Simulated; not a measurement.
# BRu5: what a guessed cell relaxes into, part 2 of 2

Where does this trial cell of BRu5 go when cell and atoms are let free?

DFT PBE, scalar-relativistic, plane waves, PAW. The steps go on from the part before.

### Step 4. Spin check on a coarse mesh

File input.yaml:

```yaml
crystal:
  lattice:
    - [0.0, 3.5030822196, 3.5030822196]
    - [3.5030822196, 0.0, 3.5030822196]
    - [3.5030822196, 3.5030822196, 0.0]
  atoms:
    - { symbol: B, position: [0.0, 0.0, 0.0] }
    - { symbol: Ru, position: [0.625339403, 0.625339403, 0.625339403], spin: 1.0 }
    - { symbol: Ru, position: [0.1239817911, 0.625339403, 0.625339403], spin: 1.0 }
    - { symbol: Ru, position: [0.625339403, 0.625339403, 0.1239817911], spin: 1.0 }
    - { symbol: Ru, position: [0.625339403, 0.1239817911, 0.625339403], spin: 1.0 }
    - { symbol: Ru, position: [0.25, 0.25, 0.25], spin: 1.0 }
basis:
  ecutwfc: 420
kpoints:
  mp_grid: { grid: [4, 4, 4] }
hamiltonian:
  xc: pbe
scf:
  occupations: { method: gaussian, width: 0.1 }
  lower_state_search: "off"
output:
  forces: true
  stress: true
  eigenvalues: true
  populations: true
magnetization:
  spin_polarized: true
```

Command:

```bash
dft run input.yaml --threads 1 --pin off --max-ram 2560MiB --backend cpu --events-out ev --progress --plain --runs-dir out
```

Log (excerpt; [...] marks lines left out):

```text
[...]
SCF converged after 22 iterations
Magnetization: 2.4806 μB (42.7403 up, 40.2597 down)
Absolute magnetization: 2.4950 μB (∫|ρ↑−ρ↓|, with the PAW one-centre terms)
Spin contamination: 0.0194 ħ² per cell (⟨S²⟩ above its minimum at these occupations)
Per-site moments (μB) at R_I (Å): [(0.02056349306114963, 1.1978538815035846), (0.3842561951004982, 1.019010068484767), (0.3842561951004978, 1.019010068484767), (0.3842561951004981, 1.019010068484767), (0.3842561951004979, 1.019010068484767), (0.7375369128498698, 1.198445379330769)]
Free energy (F): -29541.896169 eV
[...]
E sigma→0 (E₀):  -29541.866168 eV
Entropy (-TS):   -0.060003 eV (-10.000 meV/atom)
Fermi energy:    19.241930 eV
[...]
--- Forces (eV/Å), atoms counted from 1 ---
  atom   1  B      0.00000000    -0.00000000    -0.00000000
  atom   2  Ru     0.00481006     0.00481006     0.00481006
  atom   3  Ru     0.00481006    -0.00481006    -0.00481006
  atom   4  Ru    -0.00481006    -0.00481006     0.00481006
  atom   5  Ru    -0.00481006     0.00481006    -0.00481006
  atom   6  Ru     0.00000000    -0.00000000     0.00000000
[...]
--- Stress (GPa, compression-positive) ---
        0.983540       0.000000       0.000000
       -0.000000       0.983540      -0.000000
        0.000000      -0.000000       0.983540
  P = ⅓ Tr σ = 0.9835 GPa (9.835 kbar)
--- Band table (eV; the first three rows and the last of 16) ---
[...]
--- Löwdin populations: 6 sites ---
  site symbol       q [e]    m [muB]
     0      B      3.5538     0.0235
     1     Ru     15.8305     0.4235
     2     Ru     15.8305     0.4235
     3     Ru     15.8305     0.4235
     4     Ru     15.8305     0.4235
     5     Ru     15.7692     0.7710
  spilling = 0.004280 (of n_electrons = 83.000000)
```

Run time: 14 s. Hardware: 1 thread of Intel Xeon at 2.70GHz, shared host; peak memory 0.39 GiB.

By site:

| atom | moment in the atom's sphere (μB) | Löwdin electrons |
| --- | --- | --- |
| B1 | 0.02 | 3.55 |
| Ru2 | 0.38 | 15.83 |
| Ru3 | 0.38 | 15.83 |
| Ru4 | 0.38 | 15.83 |
| Ru5 | 0.38 | 15.83 |
| Ru6 | 0.74 | 15.77 |

The Löwdin counts miss 0.36 of the 83 electrons, which the atomic orbitals do not span, so they are no charges.

The same cell is solved with trial moments on Ru. The largest site moment that stays is 0.74 μB and the cell's total 2.48 μB. The workflow keeps spin only above 0.25 μB on a site, so spin is kept from here on.

### Step 5. Full relaxation

The end of the coarse run is made exact in the group found at a tolerance of 0.06 Å and reduced to its primitive cell.

File input.yaml:

```yaml
crystal:
  lattice:
    - [0.0, 3.5030822196, 3.5030822196]
    - [3.5030822196, 0.0, 3.5030822196]
    - [3.5030822196, 3.5030822196, 0.0]
  atoms:
    - { symbol: B, position: [0.0, 0.0, 0.0] }
    - { symbol: Ru, position: [0.625339403, 0.625339403, 0.625339403], spin: 0.42 }
    - { symbol: Ru, position: [0.1239817911, 0.625339403, 0.625339403], spin: 0.42 }
    - { symbol: Ru, position: [0.625339403, 0.625339403, 0.1239817911], spin: 0.42 }
    - { symbol: Ru, position: [0.625339403, 0.1239817911, 0.625339403], spin: 0.42 }
    - { symbol: Ru, position: [0.25, 0.25, 0.25], spin: 0.81 }
basis:
  ecutwfc: 420
kpoints:
  mp_grid: { grid: [10, 10, 10] }
hamiltonian:
  xc: pbe
scf:
  occupations: { method: gaussian, width: 0.1 }
output:
  forces: true
  stress: true
  eigenvalues: true
  populations: true
magnetization:
  spin_polarized: true
relax:
  adjacent_minimum: "off"
  f_tol: 0.01
  max_steps: 80
  cell: { stress_tol: 0.05 }
```

Command:

```bash
dft run input.yaml --threads 1 --pin off --max-ram 2560MiB --backend cpu --events-out ev --progress --plain --runs-dir out
```

Log (excerpt; [...] marks lines left out):

```text
Warning: RAYON_NUM_THREADS=1 ignored (pool sized by the plan → 1); use --threads N
[...]
[... 4 set-up lines as earlier in the session ...]
[...]
Crystal: 6 atoms, lattice volume = 85.977 Å³
Basis set: ecut = 420 eV, 1687 PW (Γ), exchange–correlation on 72×72×72 points (8 copies of the dense FFT grid, shifted against one another)
Bands: 52, of which v1, the nominal top of the filled ones, is band 42 counted from 1 (41 counted from 0)
[... 1 set-up line as earlier in the session ...]
Space group: F-43m (ITA 216), of the structure as read, at distance tolerance 4.4e-5 Å
Magnetic group: BNS 216.74 (UNI 1576), of the structure as read, at distance tolerance 4.4e-5 Å
k-points: 47 of 1000 (time reversal used)
[...]
  cell:  # Å, volume = 86.2108 Å³
    - [-1.2483661480594195e-33, 3.506258436028385, 3.506258436028385]
    - [3.506258436028385, -5.6049092361851485e-34, 3.506258436028385]
    - [3.506258436028385, 3.506258436028385, -3.1846075205597434e-33]
  atoms:
    - { symbol: B, position: [-8.059885873144075e-21, -7.415095261784593e-21, 8.059879410795636e-21] }
    - { symbol: Ru, position: [0.625255474955244, 0.625255474955244, 0.625255474955244] }
    - { symbol: Ru, position: [0.12423357513426803, 0.625255474955244, 0.6252554749552439] }
    - { symbol: Ru, position: [0.625255474955244, 0.625255474955244, 0.12423357513426803] }
    - { symbol: Ru, position: [0.625255474955244, 0.12423357513426803, 0.6252554749552439] }
    - { symbol: Ru, position: [0.25, 0.25, 0.25] }
--- Löwdin populations: 6 sites ---
  site symbol       q [e]    m [muB]
     0      B      3.5494     0.0190
     1     Ru     15.8332     0.0616
     2     Ru     15.8332     0.0616
     3     Ru     15.8332     0.0616
     4     Ru     15.8332     0.0616
     5     Ru     15.7600     0.3745
  spilling = 0.004309 (of n_electrons = 83.000000)
```

Run time: 3.7 min. Hardware: 1 thread of Intel Xeon at 2.70GHz, shared host; peak memory 0.6 GiB.

Relaxation path:

| step | energy from step 1 (eV/cell) | largest force component (eV/Å) | pressure (GPa) | volume (Å³) |
| --- | --- | --- | --- | --- |
| 1 | 0.0000 | 0.0347 | 0.59 | 85.98 |
| 2 | -0.0002 | 0.0039 | -0.41 | 86.36 |
| 3 | -0.0004 | 0.0051 | -0.02 | 86.21 |
| 4 | -0.0006 | 0.0052 | -0.02 | 86.21 |

Step 1 is the start. Step 4 repeats the geometry before it on a plane-wave basis chosen anew for that cell, so its energy need not be comparable with the rows above.

Lengths and angles in the start's conventional setting:

|  | before | after | change |
| --- | --- | --- | --- |
| a (Å) | 7.006 | 7.013 | +0.1 % |
| b (Å) | 7.006 | 7.013 | +0.1 % |
| c (Å) | 7.006 | 7.013 | +0.1 % |
| volume (Å³/atom) | 14.33 | 14.37 | +0.3 % |
| shortest distance (Å) | 2.470 | 2.474 | +0.2 % |
| space group (0.01 Å) | F-43m | F-43m | same |

The run keeps the 24 symmetry operations of the start, so it could not have lowered the symmetry.

By site:

| atom | moment in the atom's sphere (μB) | Löwdin electrons |
| --- | --- | --- |
| B1 | 0.01 | 3.55 |
| Ru2 | 0.06 | 15.83 |
| Ru3 | 0.06 | 15.83 |
| Ru4 | 0.06 | 15.83 |
| Ru5 | 0.06 | 15.83 |
| Ru6 | 0.36 | 15.76 |

The Löwdin counts miss 0.36 of the 83 electrons, which the atomic orbitals do not span, so they are no charges.

### Step 6. Variant: scf.algorithm direct_min, lower_state_search off

File input.yaml:

```yaml
crystal:
  lattice:
    - [0.0, 3.506258436, 3.506258436]
    - [3.506258436, 0.0, 3.506258436]
    - [3.506258436, 3.506258436, 0.0]
  atoms:
    - { symbol: B, position: [0.0, 0.0, 0.0] }
    - { symbol: Ru, position: [0.625255475, 0.625255475, 0.625255475], spin: 0.42 }
    - { symbol: Ru, position: [0.1242335751, 0.625255475, 0.625255475], spin: 0.42 }
    - { symbol: Ru, position: [0.625255475, 0.625255475, 0.1242335751], spin: 0.42 }
    - { symbol: Ru, position: [0.625255475, 0.1242335751, 0.625255475], spin: 0.42 }
    - { symbol: Ru, position: [0.25, 0.25, 0.25], spin: 0.81 }
basis:
  ecutwfc: 420
kpoints:
  mp_grid: { grid: [10, 10, 10] }
hamiltonian:
  xc: pbe
scf:
  occupations: { method: gaussian, width: 0.1 }
  algorithm: direct_min
  lower_state_search: "off"
output:
  forces: true
  eigenvalues: true
  stress: true
magnetization:
  spin_polarized: true
```

Command:

```bash
dft run input.yaml --threads 1 --pin off --max-ram 2560MiB --backend cpu --events-out ev --progress --plain --runs-dir out
```

Log (excerpt; [...] marks lines left out):

```text
Warning: RAYON_NUM_THREADS=1 ignored (pool sized by the plan → 1); use --threads N
[...]
[... 4 set-up lines as earlier in the session ...]
[...]
Crystal: 6 atoms, lattice volume = 86.211 Å³
Basis set: ecut = 420 eV, 1687 PW (Γ), exchange–correlation on 72×72×72 points (8 copies of the dense FFT grid, shifted against one another)
Bands: 52, of which v1, the nominal top of the filled ones, is band 42 counted from 1 (41 counted from 0)
[... 2 set-up lines as earlier in the session ...]
Magnetic group: BNS 216.74 (UNI 1576), of the structure as read, at distance tolerance 4.4e-5 Å
k-points: 47 of 1000 (time reversal used)
[...]
Free energy (F): -29541.825720 eV
[...]
E sigma→0 (E₀):  -29541.798616 eV
Entropy (-TS):   -0.054208 eV (-9.035 meV/atom)
Fermi energy:    19.175470 eV
[...]
--- Forces (eV/Å), atoms counted from 1 ---
  atom   1  B      0.00000000     0.00000000    -0.00000000
  atom   2  Ru    -0.00516024    -0.00516024    -0.00516024
  atom   3  Ru    -0.00516024     0.00516024     0.00516024
  atom   4  Ru     0.00516024     0.00516024    -0.00516024
  atom   5  Ru     0.00516024    -0.00516024     0.00516024
  atom   6  Ru     0.00000000    -0.00000000     0.00000000
[...]
--- Stress (GPa, compression-positive) ---
       -0.020196      -0.000000       0.000000
       -0.000000      -0.020196      -0.000000
        0.000000      -0.000000      -0.020196
  P = ⅓ Tr σ = -0.0202 GPa (-0.202 kbar)
--- Band table (eV; the first three rows and the last of 94) ---
[...]
```

Run time: 3.2 min. Hardware: 1 thread of Intel Xeon at 2.70GHz, shared host; peak memory 1.2 GiB.

| run | ending | energy change | pressure (GPa) | gap (eV) | abs. moment (μB) | force (eV/Å) | cycles | time |
| --- | --- | --- | --- | --- | --- | --- | --- | --- |
| step 5 | converged | 0 | 0.0 | 0.00 | 0.65 | 0.01 | - | 3.7 min |
| variant | converged | 0.0 meV/atom | 0.0 | 0.00 | 0.65 | 0.01 | 17 | 3.2 min |

The changed input (solver and search for lower states) leaves the energy the same to the digits printed.

### Step 7. Outcome

This closing draws on all 2 parts. Changes of volume or cell count from the first structure of part 1.

| quantity | value |
| --- | --- |
| symmetry at the end (tolerance 0.05 Å) | space group F-43m (No. 216) |
| conventional cell | a = 7.013 Å, b = 7.013 Å, c = 7.013 Å, α = 90.00°, β = 90.00°, γ = 90.00° |
| volume | 14.37 Å³/atom |
| energy over the elements | +1.26 eV/atom |
| gap on the mesh | none (metal) |
| total moment | 0.64 μB/cell |

In words: The space group F-43m (No. 216) is kept, and the volume per atom grows by 19.0 % from the first guess. The formation energy is positive, so the separate elements lie lower. No finished test with a distortion of lower symmetry is shown, so the end may be a saddle point. Other magnetic orders were not searched.
